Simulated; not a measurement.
# IrAu: from a guess to a relaxed structure

The task: take a trial cell of IrAu to zero force and stress.

Program: an electronic-structure code. Level of theory: DFT PBE, scalar-relativistic, plane waves, PAW. These are calculated values, not measurements.

## 1. Starting point

Symmetry: P4/mmm, No. 123, tetragonal system. Conventional cell: a = 3.247 Å, b = 3.247 Å, c = 3.359 Å, α = 90.00°, β = 90.00°, γ = 90.00°. Ir (site symmetry 4/mmm) is surrounded by 8 Au at 2.84 Å and 6 Ir at 3.25 to 3.36 Å. Au (site symmetry 4/mmm) has 8 Ir at 2.84 Å and 6 Au at 3.25 to 3.36 Å as nearest neighbours.

As a file:

```
CELL_PARAMETERS angstrom
3.24679 0.00000 0.00000
0.00000 3.24679 0.00000
0.00000 0.00000 3.35875
ATOMIC_POSITIONS crystal
Ir 0.00000 0.00000 0.00000
Au 0.50000 0.50000 0.50000
```

Recipe of the guess: species swapped into a database cell of PrCd (P4/mmm, No. 123), with Au on the Pr sites and Ir on the Cd sites. Its size is a rough estimate.

## 2. The guess as it stands, on a coarse mesh

input.yaml

```yaml
crystal:
  lattice:
    - [3.24678881, 0.0, 0.0]
    - [0.0, 3.24678881, 0.0]
    - [0.0, 0.0, 3.35874714]
  atoms:
    - { symbol: Ir, position: [0.0, 0.0, 0.0] }
    - { symbol: Au, position: [0.5, 0.5, 0.5] }
basis:
  ecutwfc: 420
kpoints:
  mp_grid: { grid: [6, 6, 6] }
hamiltonian:
  xc: pbe
scf:
  occupations: { method: gaussian, width: 0.1 }
  lower_state_search: "off"
output:
  forces: true
  stress: true
  eigenvalues: true
```

The run is started by

```sh
> dft run input.yaml --threads 1 --pin off --max-ram 2560MiB --backend cpu --events-out ev --progress --plain --runs-dir out
```

Output, cut to the lines that bear on the results:

```text
Warning: RAYON_NUM_THREADS=1 ignored (pool sized by the plan → 1); use --threads N
[...]
Pseudopotentials: kind: paw
Pseudopotential: Ir, paw, valence charge 17, recommended cutoff 420 eV (normal), Ir.paw
Pseudopotential: Au, paw, valence charge 19, recommended cutoff 420 eV (normal), Au.paw
Functional definition: PBE
[...]
Crystal: 2 atoms, lattice volume = 35.407 Å³
Basis set: ecut = 420 eV, 707 PW (Γ), exchange–correlation on 48×48×48 points (8 copies of the dense FFT grid, shifted against one another)
Bands: 22, of which v1, the nominal top of the filled ones, is band 18 counted from 1 (17 counted from 0)
Symmetry: 16 space group operations
Space group: P4/mmm (ITA 123), of the structure as read, at distance tolerance 3.3e-5 Å
k-points: 40 of 216
[...]
SCF iter   1: F=—  HF=-25083.244662 eV  |F-HF|=—  |Δ(HF+E_count)|=         —  Δρ=6.07e-3  dr2=1.40e-2  ethr=1.77e-3  ⟨swp⟩=4.4  Hψ=3234  notcnv=0
[...]
SCF iter   6: F=-25083.244250 eV  HF=-25083.244250 eV  |F-HF|=6.37e-10  |Δ(HF+E_count)|=   1.59e-8  Δρ=5.78e-6  dr2=6.91e-9  ethr=2.78e-10  ⟨swp⟩=4.3  Hψ=2999  notcnv=0
[...]
SCF converged after 6 iterations
Free energy (F): -25083.244250 eV
[...]
E sigma→0 (E₀):  -25083.236073 eV
Entropy (-TS):   -0.016355 eV (-8.177 meV/atom)
Fermi energy:    19.175668 eV
[...]
--- Forces (eV/Å), atoms counted from 1 ---
  atom   1  Ir     0.00000000     0.00000000     0.00000000
  atom   2  Au     0.00000000    -0.00000000     0.00000000
[...]
--- Stress (GPa, compression-positive) ---
      -16.760827       0.000000       0.000000
        0.000000     -16.760827       0.000000
        0.000000       0.000000     -13.463587
  P = ⅓ Tr σ = -15.6617 GPa (-156.617 kbar)
--- Band table (eV; the first three rows and the last of 40) ---
  k-point 0: bands = ["-86.2212", "-72.3731", "-37.6297", "-37.6246", "-37.6246", "-29.2329", "-29.2329", "-29.1977", "10.2627", "13.3340", "13.3362", "15.1889", "15.1889", "15.3744", "17.7379", "18.0274", "19.4079", "19.4581", "19.4581", "25.4586", "26.4043", "26.4043"]
[...]
```

Wall time 1.6 s (1 thread of Arm Neoverse V1, shared host); peak memory 0.3 GiB.

The probe gives pressure -15.7 GPa, largest force 0.00 eV/Å, gap on this mesh none (metal). A guess like this is first relaxed loosely on the coarse mesh.

## 3. A loose first relaxation

Changes to input.yaml since step 2:

```diff
@@ -21 +21,6 @@
   eigenvalues: true
+relax:
+  adjacent_minimum: "off"
+  f_tol: 0.04
+  max_steps: 70
+  cell: { stress_tol: 0.4 }
```

The run is started by

```sh
> dft run input.yaml --threads 1 --pin off --max-ram 2560MiB --backend cpu --events-out ev --progress --plain --runs-dir out
```

Output:

```text
Warning: RAYON_NUM_THREADS=1 ignored (pool sized by the plan → 1); use --threads N
Engine: dft, aarch64-unknown-linux-gnu
[... 4 set-up lines as earlier in the session ...]
  parameter kappa = 0.804
  parameter beta = 0.06672455060314922
  exchange = pbe_x(kappa = kappa, mu = beta*pi^2/3)
  correlation = pbe_c(beta = beta)
Crystal: 2 atoms, lattice volume = 35.407 Å³
Basis set: ecut = 420 eV, 707 PW (Γ), exchange–correlation on 48×48×48 points (8 copies of the dense FFT grid, shifted against one another)
Bands: 22, of which v1, the nominal top of the filled ones, is band 18 counted from 1 (17 counted from 0)
[... 2 set-up lines as earlier in the session ...]
k-points: 40 of 216
Non-local potential: Ir, projectors of the file, l = 0: 3, l = 1: 2, l = 2: 2, l = 3: 1
Non-local potential: Au, projectors of the file, l = 0: 3, l = 1: 2, l = 2: 2, l = 3: 1
PAW form: soft (Blöchl's): semilocal exchange-correlation on the pseudo side does not see the compensation charge
PAW one-centre angular grid: Ir, 590 points (default); XC on 64 Gauss nodes
PAW one-centre angular grid: Au, 590 points (default); XC on 64 Gauss nodes
Initial density: superposition of atomic densities (neutral atoms: chi_scale 0, normalization atom), corrected by the library's trained network
Initial wavefunctions: pseudopotential atomic-orbital guess
Functional: x = pbe(κ = 0.804, μ = 0.2195149727645171), c = pbe(β = 0.06672455060314922)
SCF iter   1: F=—  HF=-25083.244662 eV  |F-HF|=—  |Δ(HF+E_count)|=         —  Δρ=6.07e-3  dr2=1.40e-2  ethr=1.77e-3  ⟨swp⟩=4.4  Hψ=3234  notcnv=0
preconditioner: auto → Kerker (q_TF=auto, 2.736 Å⁻¹)  [metal: Δε(μ)=0.015 eV  Ē_g=8.087 eV  σ=0.100 eV  W_gap=0.08  n_scr=14 (ndim 8)  ℏωp=27.9 eV  f_vac=0.000  D(μ)=3.26/eV (n_scr^D=32)]
SCF iter   2: F=—  HF=-25083.244619 eV  |F-HF|=—  |Δ(HF+E_count)|=   4.37e-5  Δρ=3.23e-3  dr2=4.46e-3  ethr=3.88e-5  ⟨swp⟩=1.1  Hψ=1203  notcnv=0
SCF iter   3: F=—  HF=-25083.244261 eV  |F-HF|=—  |Δ(HF+E_count)|=   3.58e-4  Δρ=3.93e-4  dr2=5.27e-5  ethr=1.24e-5  ⟨swp⟩=1.5  Hψ=914  notcnv=0
SCF iter   4: F=—  HF=-25083.244251 eV  |F-HF|=—  |Δ(HF+E_count)|=   1.05e-5  Δρ=1.08e-4  dr2=3.41e-6  ethr=1.46e-7  ⟨swp⟩=2.5  Hψ=1452  notcnv=0
SCF iter   5: F=—  HF=-25083.244250 eV  |F-HF|=—  |Δ(HF+E_count)|=   4.89e-7  Δρ=2.49e-5  dr2=2.03e-7  ethr=9.46e-9  ⟨swp⟩=2.0  Hψ=1519  notcnv=0
SCF iter   6: F=-25083.244250 eV  HF=-25083.244250 eV  |F-HF|=6.37e-10  |Δ(HF+E_count)|=   1.59e-8  Δρ=5.78e-6  dr2=6.91e-9  ethr=2.78e-10  ⟨swp⟩=4.3  Hψ=2999  notcnv=0
SCF 1 converged in 6 iterations: F = -25083.244250 eV  dr2 = 6.91e-9
relax step   1: F+E_penalty+E_count = -25083.24425004 eV  Δ(F+E_penalty+E_count) = +0.000e0 eV  max|allowed force component| = 9.664e-30 eV/Å  Δτ_max = 0.0000 Å  P = -15.662 GPa  Ω = 35.407 Å³  (6 SCF iters, dr2 threshold 1.00e-7 eV, accepted)
Crystal: 2 atoms, lattice volume = 30.889 Å³
Basis set: ecut = 420 eV, 603 PW (Γ), exchange–correlation on 48×48×48 points (8 copies of the dense FFT grid, shifted against one another)
Initial density: handed on by an earlier stage of this run
Initial wavefunctions: those handed on with the density
iter 1 solved again at ethr=9.00e-4 eV; its pass at ethr=3.10e-3 eV (dr2=3.24e-1 eV) is discarded
SCF iter   1: F=—  HF=-25083.446857 eV  |F-HF|=—  |Δ(HF+E_count)|=         —  Δρ=2.45e-2  dr2=3.24e-1  ethr=9.00e-4  ⟨swp⟩=1.0  Hψ=4430  notcnv=0
preconditioner: auto → none  [metal: Δε(μ)=0.048 eV  Ē_g=9.224 eV  σ=0.100 eV  W_gap=0.25  n_scr=6 (ndim 8)  ℏωp=29.9 eV  f_vac=0.000  D(μ)=2.05/eV (n_scr^D=18)]
SCF iter   2: F=—  HF=-25083.390550 eV  |F-HF|=—  |Δ(HF+E_count)|=   5.63e-2  Δρ=8.01e-3  dr2=3.43e-2  ethr=9.00e-4  ⟨swp⟩=2.0  Hψ=1076  notcnv=0
SCF iter   3: F=—  HF=-25083.383317 eV  |F-HF|=—  |Δ(HF+E_count)|=   7.23e-3  Δρ=1.79e-3  dr2=1.65e-3  ethr=9.52e-5  ⟨swp⟩=1.1  Hψ=1084  notcnv=0
SCF iter   4: F=—  HF=-25083.382993 eV  |F-HF|=—  |Δ(HF+E_count)|=   3.24e-4  Δρ=2.49e-4  dr2=9.89e-6  ethr=4.57e-6  ⟨swp⟩=1.8  Hψ=1170  notcnv=0
SCF iter   5: F=—  HF=-25083.382988 eV  |F-HF|=—  |Δ(HF+E_count)|=   4.76e-6  Δρ=8.87e-5  dr2=6.38e-7  ethr=2.75e-8  ⟨swp⟩=2.0  Hψ=1559  notcnv=0
SCF iter   6: F=-25083.382988 eV  HF=-25083.382988 eV  |F-HF|=3.33e-8  |Δ(HF+E_count)|=   2.88e-7  Δρ=1.32e-5  dr2=4.74e-8  ethr=5.56e-10  ⟨swp⟩=5.0  Hψ=3522  notcnv=0
SCF 2 converged in 6 iterations: F = -25083.382988 eV  dr2 = 4.74e-8
relax step   2: F+E_penalty+E_count = -25083.38298805 eV  Δ(F+E_penalty+E_count) = -1.387e-1 eV  max|allowed force component| = 7.573e-29 eV/Å  Δτ_max = 0.0000 Å  P = +10.787 GPa  Ω = 30.889 Å³  energy of the carried Pulay correction = +1.616e-3 eV  (6 SCF iters, dr2 threshold 2.00e-7 eV, accepted)
Crystal: 2 atoms, lattice volume = 32.460 Å³
Basis set: ecut = 420 eV, 643 PW (Γ), exchange–correlation on 48×48×48 points (8 copies of the dense FFT grid, shifted against one another)
iter 1 solved again at ethr=1.02e-4 eV; its pass at ethr=3.10e-3 eV (dr2=3.67e-2 eV) is discarded
SCF iter   1: F=—  HF=-25083.466539 eV  |F-HF|=—  |Δ(HF+E_count)|=         —  Δρ=8.81e-3  dr2=3.64e-2  ethr=1.02e-4  ⟨swp⟩=1.0  Hψ=4455  notcnv=0
preconditioner: auto → Kerker (q_TF=auto, 2.776 Å⁻¹)  [metal: Δε(μ)=0.034 eV  Ē_g=8.910 eV  σ=0.100 eV  W_gap=0.19  n_scr=14 (ndim 8)  ℏωp=29.1 eV  f_vac=0.000  D(μ)=2.27/eV (n_scr^D=26)]
SCF iter   2: F=—  HF=-25083.459682 eV  |F-HF|=—  |Δ(HF+E_count)|=   6.86e-3  Δρ=3.74e-3  dr2=3.39e-3  ethr=1.01e-4  ⟨swp⟩=1.6  Hψ=1024  notcnv=0
SCF iter   3: F=—  HF=-25083.458943 eV  |F-HF|=—  |Δ(HF+E_count)|=   7.39e-4  Δρ=1.67e-3  dr2=5.98e-4  ethr=9.43e-6  ⟨swp⟩=1.5  Hψ=1034  notcnv=0
SCF iter   4: F=—  HF=-25083.458834 eV  |F-HF|=—  |Δ(HF+E_count)|=   1.10e-4  Δρ=2.64e-4  dr2=1.59e-5  ethr=1.66e-6  ⟨swp⟩=2.2  Hψ=1517  notcnv=0
SCF iter   5: F=—  HF=-25083.458830 eV  |F-HF|=—  |Δ(HF+E_count)|=   4.31e-6  Δρ=6.23e-5  dr2=1.32e-6  ethr=4.42e-8  ⟨swp⟩=1.2  Hψ=911  notcnv=0
SCF iter   6: F=-25083.458830 eV  HF=-25083.458830 eV  |F-HF|=1.38e-8  |Δ(HF+E_count)|=   4.34e-9  Δρ=1.63e-5  dr2=6.67e-8  ethr=5.56e-10  ⟨swp⟩=5.1  Hψ=3606  notcnv=0
SCF 3 converged in 6 iterations: F = -25083.458830 eV  dr2 = 6.67e-8
relax step   3: F+E_penalty+E_count = -25083.45882951 eV  Δ(F+E_penalty+E_count) = -7.584e-2 eV  max|allowed force component| = 1.104e-29 eV/Å  Δτ_max = 0.0000 Å  P = -1.473 GPa  Ω = 32.460 Å³  energy of the carried Pulay correction = +1.041e-3 eV  (6 SCF iters, dr2 threshold 2.00e-7 eV, accepted)
[... 11 lines left out ...]
relax step   4: F+E_penalty+E_count = -25083.53152574 eV  Δ(F+E_penalty+E_count) = -7.270e-2 eV  max|allowed force component| = 1.759e-28 eV/Å  Δτ_max = 0.0000 Å  P = -2.715 GPa  Ω = 32.529 Å³  energy of the carried Pulay correction = +1.034e-3 eV  (6 SCF iters, dr2 threshold 2.00e-7 eV, accepted)
[... 11 lines left out ...]
relax step   5: F+E_penalty+E_count = -25083.59310285 eV  Δ(F+E_penalty+E_count) = -6.158e-2 eV  max|allowed force component| = 1.617e-29 eV/Å  Δτ_max = 0.0000 Å  P = -2.202 GPa  Ω = 32.366 Å³  energy of the carried Pulay correction = +1.112e-3 eV  (6 SCF iters, dr2 threshold 2.00e-7 eV, accepted)
[... 11 lines left out ...]
relax step   6: F+E_penalty+E_count = -25083.60941883 eV  Δ(F+E_penalty+E_count) = -1.632e-2 eV  max|allowed force component| = 9.466e-30 eV/Å  Δτ_max = 0.0000 Å  P = +1.129 GPa  Ω = 31.840 Å³  energy of the carried Pulay correction = +1.324e-3 eV  (6 SCF iters, dr2 threshold 2.00e-7 eV, accepted)
[... 10 lines left out ...]
relax step   7: F+E_penalty+E_count = -25083.61051817 eV  Δ(F+E_penalty+E_count) = -1.099e-3 eV  max|allowed force component| = 3.057e-30 eV/Å  Δτ_max = 0.0000 Å  P = -0.080 GPa  Ω = 32.016 Å³  energy of the carried Pulay correction = +1.254e-3 eV  (6 SCF iters, dr2 threshold 2.00e-7 eV, accepted)
[... 11 lines left out ...]
relax step   8: F+E_penalty+E_count = -25083.61409715 eV  Δ(F+E_penalty+E_count) = -3.579e-3 eV  max|allowed force component| = 3.747e-30 eV/Å  Δτ_max = 0.0000 Å  P = +0.266 GPa  Ω = 32.016 Å³  stress off target by 1.12e0 GPa  SCF on the basis re-selected at this cell (its energy is not comparable with the rows above)  (6 SCF iters)
[... 10 lines left out ...]
relax step   9: F+E_penalty+E_count = -25083.61571963 eV  Δ(F+E_penalty+E_count) = -1.622e-3 eV  max|allowed force component| = 9.861e-30 eV/Å  Δτ_max = 0.0000 Å  P = -0.041 GPa  Ω = 32.060 Å³  energy of the carried Pulay correction = -1.842e-5 eV  (5 SCF iters, dr2 threshold 2.00e-7 eV, accepted)
iter 1 solved again at ethr=3.97e-9 eV; its pass at ethr=3.10e-3 eV (dr2=1.43e-6 eV) is discarded
SCF iter   1: F=—  HF=-25083.615712 eV  |F-HF|=—  |Δ(HF+E_count)|=         —  Δρ=2.19e-4  dr2=4.19e-7  ethr=3.97e-9  ⟨swp⟩=4.2  Hψ=6320  notcnv=0
preconditioner: auto → Kerker (q_TF=auto, 2.782 Å⁻¹)  [metal: Δε(μ)=0.024 eV  Ē_g=9.105 eV  σ=0.100 eV  W_gap=0.13  n_scr=14 (ndim 8)  ℏωp=29.3 eV  f_vac=0.000  D(μ)=3.40/eV (n_scr^D=40)]
SCF iter   2: F=—  HF=-25083.615715 eV  |F-HF|=—  |Δ(HF+E_count)|=   3.47e-6  Δρ=1.12e-4  dr2=1.29e-7  ethr=1.16e-9  ⟨swp⟩=1.0  Hψ=881  notcnv=0
SCF iter   3: F=—  HF=-25083.615726 eV  |F-HF|=—  |Δ(HF+E_count)|=   1.05e-5  Δρ=3.54e-6  dr2=5.98e-9  ethr=3.58e-10  ⟨swp⟩=1.0  Hψ=880  notcnv=0
SCF iter   4: F=—  HF=-25083.615726 eV  |F-HF|=—  |Δ(HF+E_count)|=  5.89e-10  Δρ=1.64e-6  dr2=1.36e-9  ethr=3.56e-12  ⟨swp⟩=4.3  Hψ=3026  notcnv=0
SCF iter   5: F=-25083.615726 eV  HF=-25083.615726 eV  |F-HF|=5.46e-11  |Δ(HF+E_count)|=  2.98e-10  Δρ=4.85e-7  dr2=8.23e-11  ethr=3.56e-12  ⟨swp⟩=4.0  Hψ=2768  notcnv=0
SCF 10 converged in 5 iterations: F = -25083.615726 eV  dr2 = 8.23e-11
relax step  10: F+E_penalty+E_count = -25083.61572579 eV  Δ(F+E_penalty+E_count) = -6.157e-6 eV  max|allowed force component| = 1.006e-29 eV/Å  Δτ_max = 0.0000 Å  P = -0.041 GPa  Ω = 32.060 Å³  stress off target by 1.39e-1 GPa  SCF on the basis re-selected at this cell (its energy is not comparable with the rows above)  (5 SCF iters)
basis re-selected at this cell: Δ(F+E_penalty+E_count) = -6.157e-6 eV, ΔP = +0.000 GPa vs the last step (what re-selecting the basis moved, of the pressure what is left beyond the Pulay correction that the steps carried, after the strain that the cell walked since its last selection, with what the two solves' SCF thresholds leave and, on support functions, any second-order correction that the steps lacked; it is no measure of the basis error at this ecutwfc). This SCF's stress stands 1.39e-1 GPa from its target on what of the cell is left free (relax.cell.stress_tol is 4.00e-1 GPa) and its largest allowed force component is 1.01e-29 eV/Å (relax.f_tol is 4.00e-2 eV/Å): within both
SCF converged after 5 iterations
Free energy (F): -25083.615726 eV
Harris-Foulkes:  -25083.615726 eV  (|F-HF|=5.46e-11)
Internal energy: -25083.598716 eV  (E = F + TS)
E sigma→0 (E₀):  -25083.607221 eV
Entropy (-TS):   -0.017010 eV (-8.505 meV/atom)
Fermi energy:    21.952489 eV
--- Per-component energies (eV) ---
  E_band       = -317.371322
  E_kinetic    = 1226.501975
  E_local      = -2834.493732  (includes V_loc(G=0)·N_el)
  E_nonlocal   = 146.061813
  E_hartree    = 1155.499945
  E_xc         = -495.416344
  E_vxc        = -574.594567  (∫ρ·V_xc dr)
  E_paw        = -18929.153339  (= ΣΔE_a)
  E_vpaw       = -591.848062  (= ΣTr[D̂ρ^β])
  E_aug_tail   = 0.001500  (compensation charges beyond the density's cutoff)
  E_ewald      = -5352.600533
  E_smearing   = -0.017010  (= −TS)
  E_closure    = 0.000000  (closes the sum)
  Σ components = -25083.615726   (vs F -25083.615726, Δ=0.00e0)
--- Forces (eV/Å), atoms counted from 1 ---
  atom   1  Ir    -0.00000000    -0.00000000     0.00000000
  atom   2  Au     0.00000000     0.00000000     0.00000000
  max |Σ_I F_I| component: 1.85e-29 eV/Å
--- Stress (GPa, compression-positive) ---
       -0.131230       0.000000       0.000000
        0.000000      -0.131230       0.000000
        0.000000       0.000000       0.139060
  P = ⅓ Tr σ = -0.0411 GPa (-0.411 kbar)
--- Band table (eV; the first three rows and the last of 40) ---
  k-point 0: bands = ["-83.9377", "-69.8283", "-35.3923", "-35.2942", "-35.2942", "-26.7078", "-26.6093", "-26.6093", "11.9856", "14.9512", "15.1943", "17.4675", "17.4675", "18.7069", "18.8196", "20.3715", "22.3854", "22.3944", "22.3944", "24.0581", "30.6464", "32.1936"]
  k-point 1: bands = ["-83.9376", "-69.8283", "-35.3922", "-35.2941", "-35.2941", "-26.7110", "-26.6095", "-26.6095", "12.3573", "15.0959", "15.3132", "17.5940", "17.5940", "18.4960", "18.8619", "20.0604", "21.9753", "21.9753", "22.3138", "22.4832", "32.8860", "33.0726"]
  k-point 2: bands = ["-83.9376", "-69.8283", "-35.3920", "-35.2938", "-35.2938", "-26.7172", "-26.6101", "-26.6101", "13.3854", "15.3406", "15.6036", "17.9074", "17.9074", "18.0286", "18.9215", "18.9516", "20.6515", "21.1602", "21.1602", "22.1663", "35.2700", "35.2700"]
  k-point 39: bands = ["-83.9292", "-69.8089", "-35.4030", "-35.4030", "-35.3707", "-26.8150", "-26.8150", "-26.6756", "15.6721", "16.4575", "16.4575", "17.2390", "18.1385", "18.1385", "18.4446", "20.0655", "21.0987", "23.4635", "26.6371", "29.0206", "29.5893", "29.5893"]
--- Relaxed structure (8 steps of the walk, 8 accepted, 2 SCFs on fresh bases) ---
  F+E_penalty+E_count = -25083.61572579 eV   max|allowed force component| = 1.006e-29 eV/Å   (the final SCF, on the basis selected at the relaxed cell)
  cell:  # Å, volume = 32.0597 Å³
    - [2.8747700177478377, 4.760721080581507e-35, 0.0]
    - [4.760721080581507e-35, 2.8747700177478377, 0.0]
    - [0.0, 0.0, 3.879302026494291]
  atoms:
    - { symbol: Ir, position: [2.8529405595923643e-35, -1.3323377232614087e-34, 0.0] }
    - { symbol: Au, position: [0.5, 0.5, 0.49999999999999994] }
```

It took 18 s on 1 thread of Arm Neoverse V1, shared host; peak memory 0.32 GiB.

The steps of the relaxation:

```csv
step,E - E(step 1) (eV/cell),largest force component (eV/Å),pressure (GPa),volume (Å³)
1,0.0000,0.0000,-15.66,35.41
2,-0.1387,0.0000,10.79,30.89
3,-0.2146,0.0000,-1.47,32.46
4,-0.2873,0.0000,-2.72,32.53
5,-0.3489,0.0000,-2.20,32.37
6,-0.3652,0.0000,1.13,31.84
7,-0.3663,0.0000,-0.08,32.02
8,-0.3698,0.0000,0.27,32.02
9,-0.3715,0.0000,-0.04,32.06
10,-0.3715,0.0000,-0.04,32.06
```

Step 1 is the start. Steps 8, 10 each repeat the geometry before them on a plane-wave basis chosen anew, so the energy can jump there without any move.

|  | before | after | change |
| --- | --- | --- | --- |
| a (Å) | 3.247 | 2.875 | -11.5 % |
| b (Å) | 3.247 | 2.875 | -11.5 % |
| c (Å) | 3.359 | 3.879 | +15.5 % |
| volume (Å³/atom) | 17.70 | 16.03 | -9.5 % |
| shortest distance (Å) | 2.844 | 2.810 | -1.2 % |
| space group (0.01 Å) | P4/mmm | P4/mmm | same |

Forces and stress were held to the start's 16 operations: a distortion of lower symmetry was not tested.

## 4. Spin check on a coarse mesh

input.yaml

```yaml
crystal:
  lattice:
    - [2.8747700177, 0.0, 0.0]
    - [0.0, 2.8747700177, 0.0]
    - [0.0, 0.0, 3.8793020265]
  atoms:
    - { symbol: Ir, position: [0.0, 0.0, 0.0], spin: 1.0 }
    - { symbol: Au, position: [0.5, 0.5, 0.5] }
basis:
  ecutwfc: 420
kpoints:
  mp_grid: { grid: [6, 6, 4] }
hamiltonian:
  xc: pbe
scf:
  occupations: { method: gaussian, width: 0.1 }
  lower_state_search: "off"
output:
  forces: true
  stress: true
  eigenvalues: true
  populations: true
magnetization:
  spin_polarized: true
```

The run is started by

```sh
> dft run input.yaml --threads 1 --pin off --max-ram 2560MiB --backend cpu --events-out ev --progress --plain --runs-dir out
```

Output, cut to the lines that bear on the results:

```text
[...]
SCF converged after 16 iterations
Magnetization: 0.0000 μB (18.0000 up, 18.0000 down)
Absolute magnetization: 0.0000 μB (∫|ρ↑−ρ↓|, with the PAW one-centre terms)
Spin contamination: 0.0000 ħ² per cell (⟨S²⟩ above its minimum at these occupations)
Per-site moments (μB) at R_I (Å): [(1.249364149350856e-5, 1.159000023417467), (1.9201429378477947e-6, 1.159000023417467)]
Free energy (F): -25083.614555 eV
[...]
E sigma→0 (E₀):  -25083.607830 eV
Entropy (-TS):   -0.013449 eV (-6.724 meV/atom)
Fermi energy:    21.873570 eV
[...]
--- Forces (eV/Å), atoms counted from 1 ---
  atom   1  Ir     0.00000000     0.00000000     0.00000000
  atom   2  Au     0.00000000    -0.00000000     0.00000000
[...]
--- Stress (GPa, compression-positive) ---
       -0.986620       0.000000       0.000000
        0.000000      -0.986620       0.000000
        0.000000       0.000000       0.773253
  P = ⅓ Tr σ = -0.4000 GPa (-4.000 kbar)
--- Band table (eV; the first three rows and the last of 60) ---
  k-point 0 ↑: bands = ["-83.9476", "-69.8778", "-35.4026", "-35.3012", "-35.3012", "-26.7549", "-26.6534", "-26.6534", "11.9851", "14.9464", "15.1897", "17.4587", "17.4587", "18.6845", "18.8183", "20.3528", "22.3537", "22.3660", "22.3660", "24.0546", "30.6369", "32.1925", "32.1925"]
[...]
--- Löwdin populations: 2 sites ---
  site symbol       q [e]    m [muB]
     0     Ir     16.9848     0.0000
     1     Au     18.6102     0.0000
  spilling = 0.011251 (of n_electrons = 36.000000)
```

Run time: 4.6 s. Hardware: 1 thread of Arm Neoverse V1, shared host; peak memory 0.3 GiB.

By site:

| atom | Löwdin electrons |
| --- | --- |
| Ir1 | 16.98 |
| Au2 | 18.61 |

The Löwdin counts miss 0.40 of the 36 electrons, which the atomic orbitals do not span, so they are no charges.

The same cell is solved with trial moments on Ir. The largest site moment that stays is 0.00 μB and the cell's total 0.00 μB. The workflow keeps spin only above 0.25 μB on a site, so the next run goes without spin.

[end of part 1 of 2]
